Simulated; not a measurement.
# Re3Pd: a trial structure relaxed, part 2 of 2

Where does Re3Pd go from the start given, A15 type (Pm-3n, No. 223)?

DFT PBE, scalar-relativistic, plane waves, PAW. The steps go on from the part before.

## Step 4: Changing settings: mp_grid.grid [6, 6, 6]

The input, input.yaml:

```yaml
crystal:
  lattice:
    - [4.9351419058, 0.0, 0.0]
    - [0.0, 4.9351419058, 0.0]
    - [0.0, 0.0, 4.9351419058]
  atoms:
    - { symbol: Re, position: [0.0, 0.5, 0.25] }
    - { symbol: Re, position: [0.0, 0.5, 0.75] }
    - { symbol: Re, position: [0.25, 0.0, 0.5] }
    - { symbol: Re, position: [0.75, 0.0, 0.5] }
    - { symbol: Re, position: [0.5, 0.75, 0.0] }
    - { symbol: Re, position: [0.5, 0.25, 0.0] }
    - { symbol: Pd, position: [0.0, 0.0, 0.0] }
    - { symbol: Pd, position: [0.5, 0.5, 0.5] }
basis:
  ecutwfc: 420
kpoints:
  mp_grid: { grid: [6, 6, 6] }
hamiltonian:
  xc: pbe
scf:
  occupations: { method: gaussian, width: 0.1 }
output:
  forces: true
  eigenvalues: true
  stress: true
```

Launch:

```sh
$ dft run input.yaml --threads 1 --pin off --max-ram 2560MiB --backend cpu --events-out ev --progress --plain --runs-dir out
```

What it wrote, cut to the lines that bear on the results:

```text
Warning: RAYON_NUM_THREADS=1 ignored (pool sized by the plan → 1); use --threads N
[...]
Pseudopotentials: kind: paw
Pseudopotential: Re, paw, valence charge 15, recommended cutoff 420 eV (normal), Re.paw
Pseudopotential: Pd, paw, valence charge 18, recommended cutoff 420 eV (normal), Pd.paw
Functional definition: PBE
[...]
Crystal: 8 atoms, lattice volume = 120.198 Å³
Basis set: ecut = 420 eV, 2373 PW (Γ), exchange–correlation on 72×72×72 points (8 copies of the dense FFT grid, shifted against one another)
Bands: 76, of which v1, the nominal top of the filled ones, is band 63 counted from 1 (62 counted from 0)
Symmetry: 48 space group operations
Space group: Pm-3n (ITA 223), of the structure as read, at distance tolerance 4.9e-5 Å
k-points: 20 of 216
[...]
SCF iter   1: F=—  HF=-79152.167023 eV  |F-HF|=—  |Δ(HF+E_count)|=         —  Δρ=1.13e-2  dr2=1.36e-1  ethr=1.77e-3  ⟨swp⟩=5.0  Hψ=5062  notcnv=0
[...]
SCF converged after 6 iterations
Free energy (F): -79152.148080 eV
[...]
E sigma→0 (E₀):  -79152.137893 eV
Entropy (-TS):   -0.020374 eV (-2.547 meV/atom)
Fermi energy:    23.219250 eV
[...]
--- Forces (eV/Å), atoms counted from 1 ---
  atom   1  Re     0.00000000     0.00000000    -0.00000000
  atom   2  Re     0.00000000     0.00000000     0.00000000
  atom   3  Re     0.00000000    -0.00000000     0.00000000
  atom   4  Re    -0.00000000     0.00000000     0.00000000
  atom   5  Re     0.00000000     0.00000000     0.00000000
  atom   6  Re    -0.00000000    -0.00000000     0.00000000
  atom   7  Pd     0.00000000     0.00000000     0.00000000
  atom   8  Pd     0.00000000    -0.00000000    -0.00000000
[...]
--- Stress (GPa, compression-positive) ---
       -0.068981       0.000000       0.000000
        0.000000      -0.068981       0.000000
       -0.000000       0.000000      -0.068981
  P = ⅓ Tr σ = -0.0690 GPa (-0.690 kbar)
--- Band table (eV; the first three rows and the last of 20) ---
[...]
```

Wall time 8.8 s (1 thread of Arm Neoverse V2, shared host); peak memory 0.44 GiB.

```tsv
run	ending	energy change	pressure (GPa)	gap (eV)	force (eV/Å)	cycles	time
step 3	converged	0	0.0	0.00	0.00	-	76 s
variant	converged	-9.8 meV/atom	-0.1	0.00	0.00	6	8.8 s
```

Changing the k-point mesh moves the energy by -9.8 meV/atom. The energy is not variational in the mesh, so the sign tells nothing. These settings are too coarse to quote as the system's properties.

## Step 5: Results

The summary covers parts 1 to 2. Changes of volume or cell count from the first structure of part 1.

Formation energies count from the elements, computed with the same settings in runs not shown here.

| quantity | value |
| --- | --- |
| cell | a = 4.935 Å, b = 4.935 Å, c = 4.935 Å, α = 90.00°, β = 90.00°, γ = 90.00° |
| space group | Pm-3n (No. 223) |
| volume | 15.02 Å³/atom |
| gap on the mesh | none (metal) |
| formation energy from the elements | +0.263 eV/atom |

What this shows: The space group stayed Pm-3n, and from the first guess the volume went from 14.95 to 15.02 Å³/atom. The formation energy of +0.26 eV/atom is positive, so the elements lie lower than this structure; another structure of the compound can lie lower. Spin-orbit coupling is left out for Re.
